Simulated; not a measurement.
A first try at vertical spin-state energies of CH4GeOSe, SMILES C1[O][GeH2][Se]1, using the Python package of the program (0.2.0).

Script `ch4geose.py`:
```python
"""Vertical spin-state energies of CH4GeOSe."""

import logging
import sys

import dft as az

logging.basicConfig(stream=sys.stdout, format="%(levelname)s %(message)s")
log = logging.getLogger("dft_job")
log.setLevel(logging.INFO)

geometry_ang = [
    ("C", [-0.7912, 0.8121, 0.1376]),
    ("O", [0.4184, 0.8235, -0.5214]),
    ("Ge", [0.8695, -0.8578, -0.1906]),
    ("Se", [-1.0424, -0.9249, 0.8978]),
    ("H", [-0.8325, 1.617, 0.9104]),
    ("H", [-1.6372, 1.0972, -0.6144]),
    ("H", [2.1362, -0.9216, 0.7973]),
    ("H", [0.9714, -1.7025, -1.4725]),
]
ch4geose = az.Crystal.molecule()
for symbol, xyz in geometry_ang:
    ch4geose = ch4geose.atom(symbol, xyz)

calc = (
    ch4geose.calculation()
    .basis(gaussian="def2-TZVP")
    .functional("R2SCAN0")
    .charge(0.5)
)
found = {}
for unpaired in [0, 2]:
    summary = calc.spin("collinear", total=unpaired).run(threads=1).report
    s = unpaired / 2
    found[unpaired] = summary["free_energy_ev"]
    log.info(f"2S+1 = {unpaired + 1}: E = {found[unpaired]:.5f} eV, <S^2> = {abs(summary['mean_field']['state']['spin_squared']):.3f} (pure state {s * (s + 1):.2f})")
lowest = min(found, key=found.get)
for unpaired, e in found.items():
    log.info(f"multiplicity {unpaired + 1}: {(e - found[lowest]):.3f} eV above the lowest")
```

```console
$ python ch4geose.py
Traceback (most recent call last):
  File "ch4geose.py", line 34, in <module>
    summary = calc.spin("collinear", total=unpaired).run(threads=1).report
              ~~~~~~~~~~~~~~~~~~~~~~~~~~~~~~~~~~~~~~~~~~^^^^^^^^^^^
  ...
dft.RefusalError: invalid value for `total_charge`: a molecule in open space takes a whole number
```
(Library frames cut from the traceback.)

What is wrong, and how is it mended?

The fault: a molecule's charge must be whole. Mended:

```diff
--- before
+++ after
@@ -29,3 +29,2 @@
     .functional("R2SCAN0")
-    .charge(0.5)
 )
```

After the fix:

```console
$ python ch4geose.py
INFO 2S+1 = 1: E = -125014.82138 eV, <S^2> = 0.000 (pure state 0.00)
INFO 2S+1 = 3: E = -125010.56356 eV, <S^2> = 2.010 (pure state 2.00)
INFO multiplicity 1: 0.000 eV above the lowest
INFO multiplicity 3: 4.258 eV above the lowest
```

Reading the output:
- Total energies depend on the basis set; only differences at equal settings carry meaning.
- The geometry is a force-field or estimated start, not a minimum of this method, and the basis set is short of its limit. All parts are taken at fixed geometry, without zero-point energy.
- Hardware and time: 94 s on 1 thread of Arm Neoverse V1, with other jobs on the host, peak memory 0.78 GiB.
